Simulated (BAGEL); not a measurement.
# triplet BP2H4Cl: levels of theory compared

Aim: a comparison of 3 runs (UHF/STO-3G, ROHF/6-31G*, UHF/6-31G*) of triplet BP2H4Cl. 

Program for the calculation: BAGEL 1.2.2.

## (1) The structure to begin with

BP2H4Cl has 8 atoms, charge 0, and is taken as a triplet. SMILES of the parent species: `PB(P)Cl`. Geometry: relaxed at GFN2-xTB. This is one conformer, not always the lowest. That shape belongs to the parent species and isn't relaxed for this state.

Bond lengths: P1–B2 1.899 Å, B2–P3 1.899 Å, B2–Cl4 1.711 Å, P1–H5 1.381 Å, P1–H6 1.383 Å, P3–H7 1.383 Å, P3–H8 1.382 Å. Angles: P1–B2–P3 121.3°, P1–B2–Cl4 119.3°, P3–B2–Cl4 119.3°, B2–P1–H5 98.8°, B2–P1–H6 97.4°, B2–P3–H7 97.4°, B2–P3–H8 98.8°, H5–P1–H6 95.5°, H7–P3–H8 95.5°.

## (2) A single-point energy at UHF/STO-3G (density fitting with qzvpp-jkfit) (run 1)

input.json reads:

```json
{ "bagel": [

{
  "title": "molecule",
  "basis": "sto-3g",
  "df_basis": "qzvpp-jkfit",
  "angstrom": true,
  "geometry": [
    { "atom": "P", "xyz": [    0.007740,    1.561590,   -0.662290 ] },
    { "atom": "B", "xyz": [   -0.258390,   -0.301410,   -0.405530 ] },
    { "atom": "P", "xyz": [    0.322500,   -1.173470,    1.178610 ] },
    { "atom": "Cl", "xyz": [   -1.039450,   -1.212140,   -1.625230 ] },
    { "atom": "H", "xyz": [   -1.258800,    1.897650,   -1.099790 ] },
    { "atom": "H", "xyz": [   -0.196700,    1.953020,    0.648750 ] },
    { "atom": "H", "xyz": [    1.489530,   -0.453460,    1.361890 ] },
    { "atom": "H", "xyz": [    0.933570,   -2.271790,    0.603590 ] }
  ]
},
{
  "title": "uhf",
  "nopen": 2
},
{
  "title": "print",
  "file": "orbitals.molden",
  "orbitals": true
}

]}
```

Run with:

```console
$ BAGEL_NUM_THREADS=1 BAGEL input.json > input.out
```

The program printed:

```text
* using 1 threads per process

  ===============================================================
  ===============================================================

  *** Geometry ***

  { "atom" : "P", "xyz" : [      0.014626,      2.950977,     -1.251547 ] },
  { "atom" : "B", "xyz" : [     -0.488286,     -0.569582,     -0.766341 ] },
  { "atom" : "P", "xyz" : [      0.609437,     -2.217537,      2.227250 ] },
  { "atom" : "Cl", "xyz" : [     -1.964276,     -2.290613,     -3.071240 ] },
  { "atom" : "H", "xyz" : [     -2.378787,      3.586039,     -2.078302 ] },
  { "atom" : "H", "xyz" : [     -0.371709,      3.690673,      1.225960 ] },
  { "atom" : "H", "xyz" : [      2.814804,     -0.856915,      2.573599 ] },
  { "atom" : "H", "xyz" : [      1.764192,     -4.293061,      1.140620 ] },

  Number of auxiliary basis functions:      531

  Since a DF basis is specified, we compute 2- and 3-index integrals:
    o Being stored without compression. Storage requirement is 0.006 GB

  Number of basis functions:       36
  Number of electrons      :       56

    * METHOD: MOLECULE                             0.36

  *** Open-shell HF ***

  === Nuclear Repulsion ===
   237.8184988997

      * DIIS with orbital gradients will be used.

  === UHF iteration (sto-3g) ===
      0      -1154.94721954          0.01190470           0.11
      1      -1154.98561202          0.00312048           0.11
      2      -1154.98921018          0.00102227           0.10
      3      -1154.98992196          0.00034417           0.11
      4      -1154.99002472          0.00021507           0.11
      5      -1154.99007879          0.00006064           0.11
      6      -1154.99008343          0.00001734           0.11
      7      -1154.99008414          0.00000613           0.11
      8      -1154.99008424          0.00000216           0.11
      9      -1154.99008425          0.00000096           0.11
     10      -1154.99008425          0.00000084           0.11
     11      -1154.99008425          0.00000087           0.11
     12      -1154.99008425          0.00000079           0.11
     13      -1154.99008425          0.00000034           0.11
     14      -1154.99008425          0.00000015           0.11
     15      -1154.99008425          0.00000008           0.11
     16      -1154.99008425          0.00000003           0.11
     17      -1154.99008425          0.00000001           0.11
    * SCF iteration converged.

    * S^2 (UHF) is 2.0204

    * Permanent dipole moment:
           (   -0.653451,    -0.763025,    -1.022074) a.u.

    * METHOD: UHF                                  2.11

    * METHOD: PRINT                                0.01

  ===============================================================
```

Run time: 2.6 s. Hardware: 1 thread of Arm Neoverse N1, shared host; peak memory 0.082 GiB.

## (3) A single-point energy at ROHF/6-31G(d) (density fitting with qzvpp-jkfit, spherical functions) (run 2)

hf.json reads:

```json
{ "bagel" : [

{
  "title" : "molecule",
  "basis" : "6-31gs.json",
  "df_basis" : "qzvpp-jkfit",
  "angstrom" : true,
  "geometry" : [
    { "atom" : "P", "xyz" : [       0.007740,       1.561590,      -0.662290 ] },
    { "atom" : "B", "xyz" : [      -0.258390,      -0.301410,      -0.405530 ] },
    { "atom" : "P", "xyz" : [       0.322500,      -1.173470,       1.178610 ] },
    { "atom" : "Cl", "xyz" : [      -1.039450,      -1.212140,      -1.625230 ] },
    { "atom" : "H", "xyz" : [      -1.258800,       1.897650,      -1.099790 ] },
    { "atom" : "H", "xyz" : [      -0.196700,       1.953020,       0.648750 ] },
    { "atom" : "H", "xyz" : [       1.489530,      -0.453460,       1.361890 ] },
    { "atom" : "H", "xyz" : [       0.933570,      -2.271790,       0.603590 ] }
  ]
},

{ "title" : "rohf", "nopen" : 2 },

{ "title" : "print", "file" : "orbitals.molden", "orbitals" : true }

]}
```

The basis set 6-31G* is read from a file made from the Basis Set Exchange's data (not shown).

Run with:

```console
$ BAGEL_NUM_THREADS=1 BAGEL hf.json > hf.out
```

The program printed:

```text
* using 1 threads per process

  ===============================================================
  ===============================================================

  *** Geometry ***

  { "atom" : "P", "xyz" : [      0.014626,      2.950977,     -1.251547 ] },
  { "atom" : "B", "xyz" : [     -0.488286,     -0.569582,     -0.766341 ] },
  { "atom" : "P", "xyz" : [      0.609437,     -2.217537,      2.227250 ] },
  { "atom" : "Cl", "xyz" : [     -1.964276,     -2.290613,     -3.071240 ] },
  { "atom" : "H", "xyz" : [     -2.378787,      3.586039,     -2.078302 ] },
  { "atom" : "H", "xyz" : [     -0.371709,      3.690673,      1.225960 ] },
  { "atom" : "H", "xyz" : [      2.814804,     -0.856915,      2.573599 ] },
  { "atom" : "H", "xyz" : [      1.764192,     -4.293061,      1.140620 ] },

  Number of auxiliary basis functions:      531

  Since a DF basis is specified, we compute 2- and 3-index integrals:
    o Being stored without compression. Storage requirement is 0.025 GB

  Number of basis functions:       76
  Number of electrons      :       56

    * METHOD: MOLECULE                             0.50

  *** Open-shell HF ***

  === Nuclear Repulsion ===
   237.8184988997

      * DIIS with orbital gradients will be used.

  === ROHF iteration (6-31gs.json) ===
      0      -1167.72622493          0.01806054           0.25
      1      -1167.78832855          0.00553866           0.25
      2      -1167.79555810          0.00223787           0.26
      3      -1167.79673245          0.00086510           0.26
      4      -1167.79706747          0.00024848           0.25
      5      -1167.79713802          0.00016313           0.25
      6      -1167.79717699          0.00008372           0.25
      7      -1167.79719640          0.00004705           0.25
      8      -1167.79720555          0.00001887           0.25
      9      -1167.79720909          0.00000909           0.26
[... 22 lines of this table left out ...]
     32      -1167.79721018          0.00000004           0.25
     33      -1167.79721018          0.00000003           0.25
     34      -1167.79721018          0.00000001           0.25
     35      -1167.79721018          0.00000001           0.25
    * SCF iteration converged.

    * S^2 (ROHF) is 2.0000

    * Permanent dipole moment:
           (   -0.418862,    -0.489884,    -0.655079) a.u.

    * METHOD: ROHF                                 9.33

    * METHOD: PRINT                                0.02

  ===============================================================
```

Run time: 10 s. Hardware: 1 thread of Arm Neoverse N1, shared host; peak memory 0.12 GiB.

## (4) A single-point energy at UHF/6-31G(d) (density fitting with qzvpp-jkfit, spherical functions) (run 3)

Changes to hf.json since step 3:

```diff
@@ -6,3 +6,3 @@
   "df_basis" : "qzvpp-jkfit",
-  "angstrom" : true,
+  "angstrom" : "true",
   "geometry" : [
@@ -19,5 +19,5 @@
 
-{ "title" : "rohf", "nopen" : 2 },
+{ "title" : "uhf", "charge" : 0, "nopen" : 2 },
 
-{ "title" : "print", "file" : "orbitals.molden", "orbitals" : true }
+{ "title" : "print", "file" : "orbitals.molden", "orbitals" : "true" }
```

The basis set 6-31G* is read from a file made from the Basis Set Exchange's data (not shown).

Run with:

```console
$ BAGEL_NUM_THREADS=1 BAGEL hf.json > hf.out
```

The program printed:

```text
* using 1 threads per process

  ===============================================================
  ===============================================================

  *** Geometry ***

  { "atom" : "P", "xyz" : [      0.014626,      2.950977,     -1.251547 ] },
  { "atom" : "B", "xyz" : [     -0.488286,     -0.569582,     -0.766341 ] },
  { "atom" : "P", "xyz" : [      0.609437,     -2.217537,      2.227250 ] },
  { "atom" : "Cl", "xyz" : [     -1.964276,     -2.290613,     -3.071240 ] },
  { "atom" : "H", "xyz" : [     -2.378787,      3.586039,     -2.078302 ] },
  { "atom" : "H", "xyz" : [     -0.371709,      3.690673,      1.225960 ] },
  { "atom" : "H", "xyz" : [      2.814804,     -0.856915,      2.573599 ] },
  { "atom" : "H", "xyz" : [      1.764192,     -4.293061,      1.140620 ] },

  Number of auxiliary basis functions:      531

  Since a DF basis is specified, we compute 2- and 3-index integrals:
    o Being stored without compression. Storage requirement is 0.025 GB

  Number of basis functions:       76
  Number of electrons      :       56

    * METHOD: MOLECULE                             0.50

  *** Open-shell HF ***

  === Nuclear Repulsion ===
   237.8184988997

      * DIIS with orbital gradients will be used.

  === UHF iteration (6-31gs.json) ===
      0      -1167.72622493          0.01806054           0.25
      1      -1167.79547029          0.00548658           0.24
      2      -1167.80426713          0.00217728           0.24
      3      -1167.80587280          0.00082612           0.24
      4      -1167.80643783          0.00025883           0.24
      5      -1167.80654928          0.00016815           0.25
      6      -1167.80661859          0.00007509           0.25
      7      -1167.80662946          0.00003579           0.25
      8      -1167.80663186          0.00001300           0.25
      9      -1167.80663231          0.00000693           0.25
[... 16 lines of this table left out ...]
     26      -1167.80663238          0.00000004           0.24
     27      -1167.80663238          0.00000002           0.24
     28      -1167.80663238          0.00000001           0.24
     29      -1167.80663238          0.00000001           0.24
    * SCF iteration converged.

    * S^2 (UHF) is 2.0453

    * Permanent dipole moment:
           (   -0.431052,    -0.503814,    -0.674415) a.u.

    * METHOD: UHF                                  7.62

    * METHOD: PRINT                                0.02

  ===============================================================
```

It took 8.4 s on 1 thread of Arm Neoverse N1, shared host; peak memory 0.12 GiB.

## (5) The series

```csv
run,level,energy (Eh),dipole moment (D),⟨S²⟩,wall time
1,UHF/STO-3G (density fitting with qzvpp-jkfit),-1154.990084,3.64,2.020,2.6 s
2,"ROHF/6-31G* (density fitting with qzvpp-jkfit, spherical functions)",-1167.797210,2.34,2.000,10 s
3,"UHF/6-31G* (density fitting with qzvpp-jkfit, spherical functions)",-1167.806632,2.40,2.045,8.4 s
```

## (6) What came out

| quantity | value |
| --- | --- |
| run 3: total energy | -1167.80663 Eh |
| run 3: dipole moment | 2.40 D |
| run 3: ⟨S²⟩ | 2.045 |

The dipole moment (its size) runs from 2.34 D (ROHF/6-31G*) to 3.64 D (UHF/STO-3G). The two ends differ in method and basis. In run 1 the basis is minimal, so the values are rough. All runs together took 21 s, the longest 10 s.
